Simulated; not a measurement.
# C6H12 (cis-3-Methyl-2-pentene) at HF/STO-3G

Aim: the electronic atomisation energy of C6H12 (cis-3-Methyl-2-pentene) at HF/STO-3G, from 3 runs. 

Program for the calculation: unnamed code.

28 further runs of the same task are left out: 28 set aside as unsound or not needed. Runs told in other sessions of the task aren't counted.

## Step 1: The structure to begin with

C6H12 has 18 atoms, charge 0, and is taken as a singlet. As SMILES, `C/C=C(/C)CC`. The coordinates come from a PBE0-D4/def2-TZVP relaxation. This is one conformer, not always the lowest.

Some bond lengths: C1–C2 1.491 Å, C2–C3 1.333 Å, C3–C4 1.498 Å, C3–C5 1.503 Å, C5–C6 1.526 Å, C1–H7 1.095 Å, C1–H8 1.090 Å, C1–H9 1.095 Å, C2–H10 1.089 Å, C4–H11 1.095 Å, C4–H12 1.091 Å, C4–H13 1.096 Å, C5–H14 1.096 Å, C5–H15 1.092 Å, C6–H16 1.093 Å, C6–H17 1.092 Å. Some angles: C1–C2–C3 127.7°, C2–C3–C4 120.9°, C2–C3–C5 123.9°, C4–C3–C5 115.2°, C3–C5–C6 112.7°, C1–C2–H10 115.1°, C3–C2–H10 117.2°, C2–C1–H7 111.0°, C2–C1–H8 113.0°, C2–C1–H9 110.7°.

## Step 2: The energy at HF/STO-3G

The input, job.yaml:

```yaml
crystal:
  periodic: [false, false, false]
  atoms:
    - {symbol: C, position_ang: [1.207400, 1.766300, 0.878130]}
    - {symbol: C, position_ang: [1.349460, 0.448920, 0.194670]}
    - {symbol: C, position_ang: [0.398970, -0.257520, -0.418230]}
    - {symbol: C, position_ang: [0.709120, -1.582280, -1.043900]}
    - {symbol: C, position_ang: [-1.036960, 0.176760, -0.515730]}
    - {symbol: C, position_ang: [-1.915700, -0.451790, 0.562490]}
    - {symbol: H, position_ang: [1.881930, 2.509940, 0.441000]}
    - {symbol: H, position_ang: [0.193250, 2.163380, 0.829630]}
    - {symbol: H, position_ang: [1.479400, 1.685270, 1.935850]}
    - {symbol: H, position_ang: [2.351730, 0.023700, 0.213490]}
    - {symbol: H, position_ang: [0.074920, -2.375120, -0.633130]}
    - {symbol: H, position_ang: [1.750320, -1.868680, -0.888130]}
    - {symbol: H, position_ang: [0.517170, -1.557920, -2.122300]}
    - {symbol: H, position_ang: [-1.423260, -0.104730, -1.501900]}
    - {symbol: H, position_ang: [-1.116370, 1.264390, -0.456970]}
    - {symbol: H, position_ang: [-2.961120, -0.158530, 0.439640]}
    - {symbol: H, position_ang: [-1.589200, -0.139170, 1.556930]}
    - {symbol: H, position_ang: [-1.871050, -1.542940, 0.528420]}
basis:
  gaussian: {orbitals: STO-3G}
output: {orbitals: {seedname: orbitals}}
hamiltonian: {xc: hf}
accuracy: high
```

The run is started by

```sh
$ dft run job.yaml --threads 1 --pin off --max-ram 3480MiB --events-out events.jsonl --progress --plain --runs-dir runs
```

The program printed:

```text
Warning: RAYON_NUM_THREADS=1 ignored (pool sized by the plan → 1); use --threads N
Functional definition: HF
  name "HF"
  exchange = exact_x
  correlation = 0
958 factors; integrals over basis functions are off by at most 2.0e-9 eV
mean field evaluation 1: about -6295.3849 eV, gradient 1.6e1 eV
mean field evaluation 2: about -6295.7552 eV, gradient 1.6e1 eV
mean field evaluation 4: about -6296.8198 eV, gradient 1.3e0 eV
mean field evaluation 8: about -6296.8238 eV, gradient 1.5e-6 eV
mean field -6296.82378896 eV, -231.4040061039 hartree, gradient 6.2e-8 eV, S^2 0.000000; 0 other end points of the search recorded, 0 dependent functions left out
reference -6296.82378896 eV, -231.4040061039 hartree; 24, 24 occupied and 18, 18 virtual orbitals, 958 factors
Total energy: -6296.82378896 eV, -231.4040061039 hartree
```

Run time: 0.64 s. Hardware: 1 thread of Arm Neoverse V2, shared host; peak memory 0.093 GiB.

## Step 3: The C atom, same level

The input, job.yaml:

```yaml
crystal:
  periodic: [false, false, false]
  atoms:
    - {symbol: C, position_ang: [0.000000, 0.000000, 0.000000]}
basis:
  gaussian: {orbitals: STO-3G}
magnetization: {spin_polarized: true, initial_magnetization: 2}
accuracy: high
total_charge: 0
hamiltonian: {xc: hf}
```

Run the same way, it converges to -37.19839 Eh (log not shown).

## Step 4: The H atom at the same level

The input, run.yaml:

```yaml
crystal:
  periodic: [false, false, false]
  atoms:
    - symbol: H
      position_ang: [0.000000, 0.000000, 0.000000]
basis:
  gaussian:
    orbitals: STO-3G
total_charge: 0
magnetization:
  spin_polarized: true
  initial_magnetization: 1
hamiltonian:
  xc: hf
accuracy: high
```

Run the same way, it converges to -0.46658 Eh (log not shown).

## Step 5: Outcome

At HF/STO-3G:

```
                     quantity          value
       molecule: total energy  -231.40401 Eh
        molecule: HOMO energy       -7.51 eV
        molecule: LUMO energy        8.73 eV
      molecule: HOMO–LUMO gap       16.24 eV
         C atom: total energy   -37.19839 Eh
                 C atom: ⟨S²⟩          2.000
         H atom: total energy    -0.46658 Eh
                 H atom: ⟨S²⟩          0.750
electronic atomisation energy      71.149 eV
```

**Reading.** Taking the molecule apart into free atoms costs 71.15 eV (6865 kJ/mol), before zero-point energy and without spin-orbit coupling. Hartree–Fock lacks the correlation of the bonding pairs, which as a rule makes this value much too low; in minimal bases other errors can mask that. In a minimal basis such a difference can be off by several eV, whatever the method.
